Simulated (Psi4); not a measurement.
# revPBE/6-31G(d) (spherical functions) run of SiNH4ClO (SMILES N[SiH](O)Cl)

Aim: the vertical ionisation energy of SiNH4ClO at revPBE/6-31G* (spherical functions), from 2 runs. Input form: a QCSchema input.

The calculation is run with Psi4 1.11.

2 further runs of the same task are left out: 2 that didn't finish.

### Step 1. Starting point

The species is SiNH4ClO (8 atoms), meant as a singlet with charge 0. SMILES: `N[SiH](O)Cl`. Geometry: relaxed at PBE0-D4/def2-TZVP. This is one conformer, not always the lowest.

Bond lengths: N1–Si2 1.700 Å, Si2–O3 1.631 Å, Si2–Cl4 2.058 Å, N1–H5 1.006 Å, N1–H6 1.007 Å, Si2–H7 1.474 Å, O3–H8 0.960 Å. Angles: N1–Si2–O3 111.2°, N1–Si2–Cl4 104.5°, O3–Si2–Cl4 112.6°, N1–Si2–H7 117.4°, O3–Si2–H7 103.8°, Cl4–Si2–H7 107.5°, Si2–N1–H5 120.7°, Si2–N1–H6 121.4°, Si2–O3–H8 116.7°, H5–N1–H6 112.4°.

### Step 2. Energy and forces at revPBE/6-31G(d) (spherical functions)

input.json

```json
{
  "schema_name": "qcschema_input",
  "schema_version": 1,
  "molecule": {
    "schema_name": "qcschema_molecule",
    "schema_version": 2,
    "symbols": ["N", "Si", "O", "Cl", "H", "H", "H", "H"],
    "geometry": [-1.41691665, 1.67354146, -0.54613085, 0.99097238, -0.42745605, -0.21788542, 1.04180601, -1.62762111, 2.62086116, 0.32711159, -3.10217441, -2.96101186, -2.30017464, 1.88594667, -2.21608183, -1.52482001, 3.23596702, 0.53479249, 3.58424354, 0.52383208, -0.58316948, -0.52817845, -2.26993902, 3.2629901],
    "molecular_charge": 0,
    "molecular_multiplicity": 1,
    "fix_symmetry": "c1"
  },
  "driver": "gradient",
  "model": {
    "method": "revpbe",
    "basis": "6-31G*"
  },
  "keywords": {
    "reference": "rks",
    "puream": true,
    "e_convergence": 1e-09,
    "d_convergence": 1e-08,
    "scf_type": "pk",
    "dft_radial_points": 99,
    "dft_spherical_points": 590,
    "scf_properties": ["MULLIKEN_CHARGES", "QUADRUPOLE", "LOWDIN_CHARGES"]
  }
}
```

Started as:

```
$ psi4 --qcschema input.json -n 1 --memory 2200MB
```

stdout:

```text
[...]
  Running in c1 symmetry.
[...]
  Nuclear repulsion =  228.759091881909143
[...]
  Multiplicity = 1
[...]
  Nalpha       = 25
  Nbeta        = 25
[...]
    Number of basis functions: 72
[...]
   @RKS iter   1:  -881.50818521792200    1.42616e-01   1.42675e-02 DIIS/ADIIS
[...]
   @RKS iter  12:  -881.95230140523313   -1.70530e-12   4.42253e-09 DIIS
[...]
    Orbital Energies [Eh]
    ---------------------
    Doubly Occupied:
       1A   -100.654127     2A    -65.474265     3A    -18.786734
       4A    -13.998351     5A     -9.159272     6A     -6.975391
       7A     -6.968817     8A     -6.968530     9A     -5.101829
      10A     -3.510036    11A     -3.507392    12A     -3.505233
      13A     -0.928022    14A     -0.787841    15A     -0.739722
      16A     -0.514820    17A     -0.459422    18A     -0.436957
      19A     -0.370121    20A     -0.348920    21A     -0.308664
      22A     -0.290000    23A     -0.271967    24A     -0.270266
      25A     -0.227138
[...]
  @RKS Final Energy:  -881.95230140523313
   => Energetics <=
    Nuclear Repulsion Energy =            228.7590918819091428
    One-Electron Energy =               -1673.0872073677842309
    Two-Electron Energy =                 628.5033074219579703
    DFT Exchange-Correlation Energy =     -66.1274933413160539
    Empirical Dispersion Energy =           0.0000000000000000
    VV10 Nonlocal Energy =                  0.0000000000000000
    Total Energy =                       -881.9523014052331291
[...]
 Multipole Moments:
 ------------------------------------------------------------------------------------
     Multipole            Electronic (a.u.)      Nuclear  (a.u.)        Total (a.u.)
 ------------------------------------------------------------------------------------
 L = 1.  Multiply by 2.5417464519 to convert [e a0] to [Debye]
 Dipole X            :          0.3601713           -1.0728176           -0.7126463
 Dipole Y            :         -4.1920875            5.0317101            0.8396226
 Dipole Z            :         -2.7534583            3.0944870            0.3410287
 Magnitude           :                                                    1.1528796
 L = 2.  Multiply by 1.3450342976 to convert [e a0^2] to [Debye ang]
 Quadrupole XX       :        -81.3688449           53.2328920          -28.1359530
 Quadrupole XY       :         39.2869094          -40.2951439           -1.0082345
[...]
  Mulliken Charges: (a.u.)
   Center  Symbol    Alpha    Beta     Spin     Total
       1     N     3.91948  3.91948  0.00000 -0.83896
       2    SI     6.64184  6.64184  0.00000  0.71632
       3     O     4.31876  4.31876  0.00000 -0.63752
       4    CL     8.64020  8.64020  0.00000 -0.28039
       5     H     0.32817  0.32817  0.00000  0.34365
       6     H     0.33067  0.33067  0.00000  0.33865
       7     H     0.53388  0.53388  0.00000 -0.06776
       8     H     0.28700  0.28700  0.00000  0.42600
   Total alpha = 25.00000, Total beta = 25.00000, Total charge =  0.00000
[...]
  -Total Gradient:
     Atom            X                  Y                   Z
    ------   -----------------  -----------------  -----------------
       1        0.008810626928    -0.001044270949    -0.000593296769
       2       -0.008118590541    -0.004810123183     0.009136502643
       3       -0.017000027317     0.003748605297    -0.017979054239
       4        0.001803096739     0.009219796144     0.010539043046
       5        0.005674912606    -0.002016501076     0.009661824809
       6        0.000479211884    -0.009458842670    -0.006137893046
       7       -0.006125668320    -0.000944266629     0.000319544920
       8        0.014475563255     0.005315213978    -0.004957588380
[...]
```

The result, in JSON:

```text
{
 "driver": "gradient",
 "model": {
  "method": "revpbe",
  "basis": "6-31G*"
 },
 "success": true,
 "return_result": [0.008810626927727647, -0.0010442709487355761, -0.0005932967693868391, -0.008118590540885706, -0.004810123182823409, 0.009136502642984101, -0.017000027316646044, 0.0037486052974661454, -0.01797905423914478, 0.0018030967385989707, 0.009219796144094905, 0.01053904304625422, 0.005674912606308702, -0.002016501075620101, 0.009661824809234554, 0.0004792118839131842, -0.009458842669745698, -0.00613789304645615, -0.006125668319743649, -0.0009442666287778692, 0.00031954491965701867, 0.014475563254827184, 0.005315213977550193, -0.0049575883804362925],
 "properties": {
  "calcinfo_nbasis": 72,
  "calcinfo_nmo": 72,
  "calcinfo_nalpha": 25,
  "calcinfo_nbeta": 25,
  "calcinfo_natom": 8,
  "nuclear_repulsion_energy": 228.75909188190914,
  "return_energy": -881.9523014052331,
  "return_gradient": [0.008810626927727647, -0.0010442709487355761, -0.0005932967693868391, -0.008118590540885706, -0.004810123182823409, 0.009136502642984101, -0.017000027316646044, 0.0037486052974661454, -0.01797905423914478, 0.0018030967385989707, 0.009219796144094905, 0.01053904304625422, 0.005674912606308702, -0.002016501075620101, 0.009661824809234554, 0.0004792118839131842, -0.009458842669745698, -0.00613789304645615, -0.006125668319743649, -0.0009442666287778692, 0.00031954491965701867, 0.014475563254827184, 0.005315213977550193, -0.0049575883804362925],
  "scf_one_electron_energy": -1673.0872073677842,
  "scf_two_electron_energy": 628.503307421958,
  "scf_xc_energy": -66.12749334131605,
  "scf_dipole_moment": [-0.7126462523378134, 0.8396226019354502, 0.3410286919999779],
  "scf_total_energy": -881.9523014052331,
  "scf_total_gradient": [0.008810626927727647, -0.0010442709487355761, -0.0005932967693868391, -0.008118590540885706, -0.004810123182823409, 0.009136502642984101, -0.017000027316646044, 0.0037486052974661454, -0.01797905423914478, 0.0018030967385989707, 0.009219796144094905, 0.01053904304625422, 0.005674912606308702, -0.002016501075620101, 0.009661824809234554, 0.0004792118839131842, -0.009458842669745698, -0.00613789304645615, -0.006125668319743649, -0.0009442666287778692, 0.00031954491965701867, 0.014475563254827184, 0.005315213977550193, -0.0049575883804362925],
  "scf_iterations": 12
 }
}
```

Wall time 27 s (1 thread of Intel Xeon Platinum 8259CL at 2.50GHz (Skylake/Cascade Lake), shared host); peak memory 1.1 GiB.

### Step 3. The doublet cation, same level

clh4nosi.json

```json
{
 "schema_name": "qcschema_input",
 "schema_version": 1,
 "molecule": {
  "schema_name": "qcschema_molecule",
  "schema_version": 2,
  "symbols": ["N", "Si", "O", "Cl", "H", "H", "H", "H"],
  "geometry": [-1.41691665, 1.67354146, -0.54613085, 0.99097238, -0.42745605, -0.21788542, 1.04180601, -1.62762111, 2.62086116, 0.32711159, -3.10217441, -2.96101186, -2.30017464, 1.88594667, -2.21608183, -1.52482001, 3.23596702, 0.53479249, 3.58424354, 0.52383208, -0.58316948, -0.52817845, -2.26993902, 3.2629901],
  "molecular_charge": 1,
  "molecular_multiplicity": 2,
  "fix_symmetry": "c1",
  "fix_com": true,
  "fix_orientation": true
 },
 "driver": "gradient",
 "model": {
  "method": "revpbe",
  "basis": "6-31G*"
 },
 "keywords": {
  "reference": "uks",
  "puream": true,
  "e_convergence": 1e-09,
  "d_convergence": 1e-08,
  "scf_type": "pk",
  "dft_radial_points": 99,
  "dft_spherical_points": 590,
  "maxiter": 100,
  "scf_properties": ["MULLIKEN_CHARGES", "LOWDIN_CHARGES", "MAYER_INDICES"]
 }
}
```

Started as:

```
$ psi4 --qcschema clh4nosi.json -n 1 --memory 2200MB
```

stdout, cut to the lines that bear on the results:

```text
[...]
  Running in c1 symmetry.
[...]
  Nuclear repulsion =  228.759091881909143
[...]
  Multiplicity = 2
[...]
  Nalpha       = 25
  Nbeta        = 24
[...]
    Number of basis functions: 72
[...]
   @UKS iter   1:  -881.07080799812206    5.79993e-01   1.43363e-02 ADIIS/DIIS
[...]
   @UKS iter  19:  -881.59389939391372   -2.16005e-12   3.56257e-09 DIIS
[...]
   @S^2 Observed:                7.529253460E-01
[...]
  @UKS Final Energy:  -881.59389939391372
   => Energetics <=
    Nuclear Repulsion Energy =            228.7590918819091428
    One-Electron Energy =               -1660.9652975924732345
    Two-Electron Energy =                 616.3940587320689701
    DFT Exchange-Correlation Energy =     -65.7817524154186088
    Empirical Dispersion Energy =           0.0000000000000000
    VV10 Nonlocal Energy =                  0.0000000000000000
    Total Energy =                       -881.5938993939137163
[...]
 Multipole Moments:
[...]
  Mulliken Charges: (a.u.)
   Center  Symbol    Alpha    Beta     Spin     Total
       1     N     4.11122  3.51019  0.60103 -0.62141
       2    SI     6.59960  6.63320 -0.03360  0.76720
       3     O     4.34276  4.19127  0.15150 -0.53403
       4    CL     8.61604  8.40109  0.21495 -0.01714
       5     H     0.27596  0.29281 -0.01685  0.43123
       6     H     0.27495  0.29284 -0.01790  0.43221
       7     H     0.51811  0.41432  0.10379  0.06757
       8     H     0.26136  0.26428 -0.00292  0.47436
   Total alpha = 25.00000, Total beta = 24.00000, Total charge =  1.00000
[...]
  -Total Gradient:
     Atom            X                  Y                   Z
    ------   -----------------  -----------------  -----------------
       1        0.008976975278    -0.019516947466     0.002626490454
       2       -0.032921418261     0.036582008115     0.007647615027
       3       -0.011075189618     0.000129638929    -0.006902313529
       4       -0.000359990898     0.003440976212     0.004285807580
       5        0.018551189511    -0.000651131250     0.015407099258
       6        0.002972689485    -0.018511569184    -0.011703510027
       7       -0.004244427641    -0.011210000305     0.002383691259
       8        0.018099489469     0.009746358820    -0.013755521594
[...]
```

The result, in JSON:

```text
{
 "driver": "gradient",
 "model": {
  "method": "revpbe",
  "basis": "6-31G*"
 },
 "success": true,
 "return_result": [0.008976975277629154, -0.019516947466072798, 0.002626490453833452, -0.03292141826080341, 0.03658200811530468, 0.007647615026578507, -0.01107518961844256, 0.00012963892946579606, -0.0069023135288109605, -0.00035999089786104, 0.0034409762117534326, 0.004285807580337586, 0.01855118951061363, -0.0006511312502777214, 0.015407099258298695, 0.002972689484542556, -0.018511569183574744, -0.011703510027466696, -0.004244427640794746, -0.01121000030518269, 0.002383691258820996, 0.018099489469251745, 0.009746358819806664, -0.013755521593537365],
 "properties": {
  "calcinfo_nbasis": 72,
  "calcinfo_nmo": 72,
  "calcinfo_nalpha": 25,
  "calcinfo_nbeta": 24,
  "calcinfo_natom": 8,
  "nuclear_repulsion_energy": 228.75909188190914,
  "return_energy": -881.5938993939137,
  "return_gradient": [0.008976975277629154, -0.019516947466072798, 0.002626490453833452, -0.03292141826080341, 0.03658200811530468, 0.007647615026578507, -0.01107518961844256, 0.00012963892946579606, -0.0069023135288109605, -0.00035999089786104, 0.0034409762117534326, 0.004285807580337586, 0.01855118951061363, -0.0006511312502777214, 0.015407099258298695, 0.002972689484542556, -0.018511569183574744, -0.011703510027466696, -0.004244427640794746, -0.01121000030518269, 0.002383691258820996, 0.018099489469251745, 0.009746358819806664, -0.013755521593537365],
  "scf_one_electron_energy": -1660.9652975924732,
  "scf_two_electron_energy": 616.394058732069,
  "scf_xc_energy": -65.78175241541861,
  "scf_dipole_moment": [-0.7168575817262308, 0.5869487679730199, -0.32535887969566346],
  "scf_total_energy": -881.5938993939137,
  "scf_total_gradient": [0.008976975277629154, -0.019516947466072798, 0.002626490453833452, -0.03292141826080341, 0.03658200811530468, 0.007647615026578507, -0.01107518961844256, 0.00012963892946579606, -0.0069023135288109605, -0.00035999089786104, 0.0034409762117534326, 0.004285807580337586, 0.01855118951061363, -0.0006511312502777214, 0.015407099258298695, 0.002972689484542556, -0.018511569183574744, -0.011703510027466696, -0.004244427640794746, -0.01121000030518269, 0.002383691258820996, 0.018099489469251745, 0.009746358819806664, -0.013755521593537365],
  "scf_iterations": 19
 }
}
```

Run time: 49 s. Hardware: 1 thread of Intel Xeon Platinum 8259CL at 2.50GHz (Skylake/Cascade Lake), shared host; peak memory 1.1 GiB.

### Step 4. Summary of results

At revPBE/6-31G* (spherical functions):

| quantity | value |
| --- | --- |
| singlet SiNH4ClO: total energy | -881.95230 Eh |
| singlet SiNH4ClO: dipole moment | 2.93 D |
| singlet SiNH4ClO: HOMO energy | -6.18 eV |
| singlet SiNH4ClO: LUMO energy | 0.63 eV |
| singlet SiNH4ClO: HOMO–LUMO gap | 6.81 eV |
| singlet SiNH4ClO: largest force on an atom | 1.287 eV/Å |
| doublet cation: total energy | -881.59390 Eh |
| doublet cation: HOMO energy (highest over α and β) | -13.25 eV |
| doublet cation: LUMO energy (lowest over α and β) | -13.03 eV |
| doublet cation: ⟨S²⟩ | 0.753 |
| doublet cation: largest force on an atom | 2.561 eV/Å |
| vertical ionisation energy (to the doublet cation) | 9.753 eV |

Removing an electron at fixed nuclei costs 9.75 eV (941 kJ/mol). The largest force (singlet SiNH4ClO) is 1.29 eV/Å: the shape isn't a stationary point for this species at this level. −ε(HOMO) before ionisation, 6.18 eV, is 3.57 eV below this ionisation energy.
